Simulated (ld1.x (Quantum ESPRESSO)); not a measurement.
# Sn: related potentials compared, part 2 of 4

One potential is built and tested. Then a few of its settings are changed, to learn what that costs or gains.

ld1.x (Quantum ESPRESSO) 7.5; first potential BLYP, fully relativistic. Step numbers count through all parts.

## Step 3: Transferability test

The input, Sn.test.in:

```
 &input
   title='Sn', zed=50., rel=2, dft='BLYP', iswitch=2,
   config='[Kr] 4d10 5s2 5p2', rel_dist='average'
 /
 &test
   file_pseudo='Sn.UPF', nconf=8,
   configts(1)='4p6 4d10 5s2 5p2',
   configts(2)='4p6 4d10 5s2 5p1',
   configts(3)='4p6 4d10 5s2 5p0',
   configts(4)='4p6 4d10 5s1 5p0',
   configts(5)='4p5 4d10 5s2 5p2',
   configts(6)='4p6 4d9 5s2 5p2',
   configts(7)='4p6 4d10 5s0 5p4',
   configts(8)='4p6 4d10 5s0 5p0'
 /
```

On the command line:

```sh
ld1.x < Sn.test.in > Sn.test.out
```

Sn.test.out, the pseudopotential blocks, each with the warnings that came before it:

```text
     ---------------------- Testing the pseudopotential ----------------------

     Sn
     dirac relativistic calculation

     atomic number is 50.00   valence charge is 20.00
     dft =SLA  LYP  B88  BLYP   lsd =0 sic =0 latt =0  beta=0.20 tr2=1.0E-14
     mesh =1243 r(mesh) = 100.78374 xmin = -7.00 dx = 0.01250

     n l  j  nl             e AE (Ry)       e PS (Ry)    De AE-PS (Ry)
     2 1 0.5 4P   1( 2.00)       -6.95479       -6.95481        0.00001
     2 1 1.5 4P   1( 4.00)       -6.39610       -6.39612        0.00001
     3 2 1.5 4D   1( 4.00)       -1.92695       -1.92696        0.00001
     3 2 2.5 4D   1( 6.00)       -1.85027       -1.85030        0.00003
     1 0 0.5 5S   1( 2.00)       -0.76887       -0.76887        0.00001
     3 1 0.5 5P   1( 0.67)       -0.28651       -0.28650       -0.00001
     3 1 1.5 5P   1( 1.33)       -0.25364       -0.25364        0.00000

     eps = 5.4E-15  iter =  5

     Etot =  -12359.271777 Ry,   -6179.635889 Ha, -168156.459024 eV
     Etotps =  -629.457169 Ry,    -314.728584 Ha,   -8564.201069 eV

     Ekin =     478.184573 Ry,     239.092287 Ha,    6506.032558 eV
     Encl =   -1062.187640 Ry,    -531.093820 Ha,  -14451.799065 eV
     Ehrt =     286.259313 Ry,     143.129656 Ha,    3894.756365 eV
     Ecxc =    -331.713415 Ry,    -165.856707 Ha,   -4513.190927 eV
     (Ecc =     -85.643230 Ry,     -42.821615 Ha,   -1165.235504 eV)

     ---------------------- End of pseudopotential test ----------------------

     ---------------------- Testing the pseudopotential ----------------------

     Sn
     [...]
     n l  j  nl             e AE (Ry)       e PS (Ry)    De AE-PS (Ry)
     2 1 0.5 4P   1( 2.00)       -7.54318       -7.54297       -0.00021
     2 1 1.5 4P   1( 4.00)       -6.98444       -6.98424       -0.00020
     3 2 1.5 4D   1( 4.00)       -2.51332       -2.51318       -0.00013
     3 2 2.5 4D   1( 6.00)       -2.43644       -2.43633       -0.00011
     1 0 0.5 5S   1( 2.00)       -1.30595       -1.30594       -0.00001
     3 1 0.5 5P   1( 0.33)       -0.78039       -0.78037       -0.00002
     3 1 1.5 5P   1( 0.67)       -0.73842       -0.73841       -0.00001

     eps = 9.8E-15  iter =  8

     Etot =  -12358.770893 Ry,   -6179.385447 Ha, -168149.644154 eV
     Etotps =  -628.956296 Ry,    -314.478148 Ha,   -8557.386346 eV
     dEtot_ae =       0.500884 Ry
     dEtot_ps =       0.500873 Ry,   Delta E=       0.000011 Ry

     [...]
     ---------------------- End of pseudopotential test ----------------------

     ---------------------- Testing the pseudopotential ----------------------

     Sn
     [...]
     n l  j  nl             e AE (Ry)       e PS (Ry)    De AE-PS (Ry)
     2 1 0.5 4P   1( 2.00)       -8.24078       -8.24057       -0.00021
     2 1 1.5 4P   1( 4.00)       -7.68184       -7.68164       -0.00020
     3 2 1.5 4D   1( 4.00)       -3.20620       -3.20610       -0.00010
     3 2 2.5 4D   1( 6.00)       -3.12891       -3.12884       -0.00008
     1 0 0.5 5S   1( 2.00)       -1.92167       -1.92171        0.00004
     3 1 0.5 5P   1( 0.00)       -1.35023       -1.35027        0.00004
     3 1 1.5 5P   1( 0.00)       -1.29864       -1.29869        0.00005

     eps = 3.1E-15  iter =  9

     Etot =  -12357.741995 Ry,   -6178.870997 Ha, -168135.645274 eV
     Etotps =  -627.927397 Ry,    -313.963698 Ha,   -8543.387460 eV
     dEtot_ae =       1.529782 Ry
     dEtot_ps =       1.529772 Ry,   Delta E=       0.000010 Ry

     [...]
     ---------------------- End of pseudopotential test ----------------------

     ---------------------- Testing the pseudopotential ----------------------

     Sn
     [...]
     n l  j  nl             e AE (Ry)       e PS (Ry)    De AE-PS (Ry)
     2 1 0.5 4P   1( 2.00)       -9.12654       -9.12733        0.00080
     2 1 1.5 4P   1( 4.00)       -8.56688       -8.56762        0.00073
     3 2 1.5 4D   1( 4.00)       -4.07921       -4.07951        0.00031
     3 2 2.5 4D   1( 6.00)       -4.00095       -4.00126        0.00031
     1 0 0.5 5S   1( 1.00)       -2.65594       -2.65547       -0.00047
     3 1 0.5 5P   1( 0.00)       -2.02934       -2.02951        0.00017
     3 1 1.5 5P   1( 0.00)       -1.96588       -1.96609        0.00021

     eps = 5.4E-15  iter = 11

     Etot =  -12355.456806 Ry,   -6177.728403 Ha, -168104.553697 eV
     Etotps =  -625.642411 Ry,    -312.821205 Ha,   -8512.298645 eV
     dEtot_ae =       3.814971 Ry
     dEtot_ps =       3.814758 Ry,   Delta E=       0.000213 Ry

     [...]
     ---------------------- End of pseudopotential test ----------------------

     Warning: n=2, l=1 expected 0 nodes, found 1
     ---------------------- Testing the pseudopotential ----------------------

     Sn
     [...]
     n l  j  nl             e AE (Ry)       e PS (Ry)    De AE-PS (Ry)
     2 1 0.5 4P   1( 1.67)       -8.14984       -8.15271        0.00287
     2 1 1.5 4P   1( 3.33)       -7.57807       -7.58049        0.00243
     3 2 1.5 4D   1( 4.00)       -3.03092       -3.03244        0.00152
     3 2 2.5 4D   1( 6.00)       -2.94853       -2.94997        0.00144
     1 0 0.5 5S   1( 2.00)       -1.48152       -1.48184        0.00032
     3 1 0.5 5P   1( 0.67)       -0.90109       -0.90097       -0.00012
     3 1 1.5 5P   1( 1.33)       -0.84971       -0.84961       -0.00010

     eps = 8.4E-15  iter = 11

     Etot =  -12352.110503 Ry,   -6176.055252 Ha, -168059.024930 eV
     Etotps =  -622.294410 Ry,    -311.147205 Ha,   -8466.746780 eV
     dEtot_ae =       7.161274 Ry
     dEtot_ps =       7.162758 Ry,   Delta E=      -0.001484 Ry

     [...]
     ---------------------- End of pseudopotential test ----------------------

     ---------------------- Testing the pseudopotential ----------------------

     Sn
     [...]
     n l  j  nl             e AE (Ry)       e PS (Ry)    De AE-PS (Ry)
     2 1 0.5 4P   1( 2.00)       -8.06094       -8.06277        0.00183
     2 1 1.5 4P   1( 4.00)       -7.49336       -7.49491        0.00155
     3 2 1.5 4D   1( 3.60)       -2.96506       -2.96583        0.00078
     3 2 2.5 4D   1( 5.40)       -2.88401       -2.88474        0.00073
     1 0 0.5 5S   1( 2.00)       -1.47371       -1.47370       -0.00001
     3 1 0.5 5P   1( 0.67)       -0.89725       -0.89712       -0.00012
     3 1 1.5 5P   1( 1.33)       -0.84642       -0.84632       -0.00010

     eps = 1.4E-15  iter = 11

     Etot =  -12356.887248 Ry,   -6178.443624 Ha, -168124.015847 eV
     Etotps =  -627.072203 Ry,    -313.536102 Ha,   -8531.751965 eV
     dEtot_ae =       2.384530 Ry
     dEtot_ps =       2.384965 Ry,   Delta E=      -0.000436 Ry

     [...]
     ---------------------- End of pseudopotential test ----------------------

     ---------------------- Testing the pseudopotential ----------------------

     Sn
     [...]
     n l  j  nl             e AE (Ry)       e PS (Ry)    De AE-PS (Ry)
     2 1 0.5 4P   1( 2.00)       -7.17022       -7.17126        0.00104
     2 1 1.5 4P   1( 4.00)       -6.61119       -6.61212        0.00093
     3 2 1.5 4D   1( 4.00)       -2.13384       -2.13399        0.00015
     3 2 2.5 4D   1( 6.00)       -2.05652       -2.05666        0.00015
     1 0 0.5 5S   1( 0.00)       -0.89015       -0.88934       -0.00081
     3 1 0.5 5P   1( 1.33)       -0.37411       -0.37400       -0.00011
     3 1 1.5 5P   1( 2.67)       -0.33506       -0.33499       -0.00006

     eps = 9.8E-15  iter = 15

     Etot =  -12358.223977 Ry,   -6179.111989 Ha, -168142.202977 eV
     Etotps =  -628.410061 Ry,    -314.205030 Ha,   -8549.954443 eV
     dEtot_ae =       1.047800 Ry
     dEtot_ps =       1.047108 Ry,   Delta E=       0.000692 Ry

     [...]
     ---------------------- End of pseudopotential test ----------------------

     ---------------------- Testing the pseudopotential ----------------------

     Sn
     [...]
     n l  j  nl             e AE (Ry)       e PS (Ry)    De AE-PS (Ry)
     2 1 0.5 4P   1( 2.00)      -10.07320      -10.07591        0.00271
     2 1 1.5 4P   1( 4.00)       -9.51239       -9.51488        0.00249
     3 2 1.5 4D   1( 4.00)       -5.00927       -5.01043        0.00116
     3 2 2.5 4D   1( 6.00)       -4.92984       -4.93098        0.00113
     1 0 0.5 5S   1( 0.00)       -3.43457       -3.43308       -0.00149
     3 1 0.5 5P   1( 0.00)       -2.75734       -2.75771        0.00036
     3 1 1.5 5P   1( 0.00)       -2.68220       -2.68270        0.00050

     eps = 1.9E-16  iter = 10

     Etot =  -12352.415771 Ry,   -6176.207885 Ha, -168063.178308 eV
     Etotps =  -622.602339 Ry,    -311.301170 Ha,   -8470.936364 eV
     dEtot_ae =       6.856006 Ry
     dEtot_ps =       6.854829 Ry,   Delta E=       0.001177 Ry

     [...]
     ---------------------- End of pseudopotential test ----------------------
```

Energies count from the reference configuration 4p6 4d10 5s2 5p2; the error is all-electron less pseudo. A star marks tests that logged a warning.

| valence configuration | charge | ΔE all-electron (eV) | error AE − PS (meV) |
| --- | --- | --- | --- |
| 4p6 4d10 5s2 5p1 | +1 | 6.815 | +0.1 |
| 4p6 4d10 5s2 5p0 | +2 | 20.814 | +0.1 |
| 4p6 4d10 5s1 5p0 | +3 | 51.905 | +2.9 |
| 4p5 4d10 5s2 5p2 * | +1 | 97.434 | -20 |
| 4p6 4d9 5s2 5p2 | +1 | 32.443 | -5.9 |
| 4p6 4d10 5s0 5p4 | 0 | 14.256 | +9.4 |
| 4p6 4d10 5s0 5p0 | +4 | 93.281 | +16 |

## Step 4: Scattering by logarithmic derivatives

Taken from the files of the generation run. The phase is arctan(r·u′/u) with u = r·R, unwrapped, with energies in Ry. A pole is an energy at which the radial function vanishes at the test radius. The pseudo phase is shifted by a multiple of π to meet the all-electron one at the reference energy. Levels narrower than the energy grid can be missing from the poles. The last column is the largest difference on the grid between −1 and +1 Ry.

| channel | radius (bohr) | reference (Ry) | poles AE | poles PS | window around the reference with phases within 0.05 rad (Ry) | largest difference near zero (rad) |
| --- | --- | --- | --- | --- | --- | --- |
| s | 2.21 | -0.77 | 2.19 | 2.19 | the whole range | 0.000 |
| p1/2 | 2.21 | -0.29 | -6.92, 3.61 | -6.92, 3.46 | the whole range | 0.004 |
| p3/2 | 2.21 | -0.25 | -6.35, 3.94 | -6.35, 3.75 | the whole range | 0.004 |
| d3/2 | 2.21 | -1.93 | -1.71 | -1.71 | the whole range | 0.000 |
| d5/2 | 2.21 | -1.85 | -1.62 | -1.62 | the whole range | 0.000 |

Phases (rad) along the scan:

```
E (Ry)  p3/2 AE  p3/2 PS  d5/2 AE  d5/2 PS
 -9.00    1.406    1.406    1.418    1.418
 -8.52    1.400    1.400    1.413    1.413
 -8.04    1.392    1.392    1.408    1.408
 -7.56    1.382    1.382    1.403    1.403
 -7.08    1.365    1.365    1.397    1.397
 -6.60    1.287    1.287    1.390    1.390
 -6.12   -1.718   -1.718    1.382    1.382
 -5.64   -1.758   -1.758    1.373    1.373
 -5.16   -1.776   -1.777    1.362    1.362
 -4.68   -1.793   -1.793    1.349    1.349
 -4.20   -1.810   -1.811    1.333    1.333
 -3.72   -1.831   -1.831    1.310    1.310
 -3.24   -1.855   -1.856    1.277    1.277
 -2.76   -1.886   -1.887    1.212    1.212
 -2.28   -1.928   -1.928    0.972    0.972
 -1.80   -1.986   -1.987   -1.359   -1.359
 -1.32   -2.075   -2.076   -1.697   -1.697
 -0.84   -2.227   -2.227   -1.786   -1.786
 -0.36   -2.521   -2.521   -1.847   -1.847
  0.12   -3.108   -3.109   -1.911   -1.911
  0.60   -3.809   -3.812   -1.994   -1.994
  1.08   -4.209   -4.214   -2.117   -2.117
  1.56   -4.407   -4.413   -2.334   -2.333
  2.04   -4.519   -4.526   -2.761   -2.761
  2.52   -4.591   -4.598   -3.455   -3.455
  3.00   -4.642   -4.651   -4.003   -4.003
  3.48   -4.681   -4.692   -4.282   -4.282
  3.96   -4.713   -4.727   -4.431   -4.431
  4.44   -4.742   -4.760   -4.521   -4.521
  4.92   -4.768   -4.791   -4.582   -4.582
```

[end of part 2 of 4]

Timing: 3 timed runs behind this needed 2.1 to 3.8 s of wall time each, on one thread (processor not recorded).
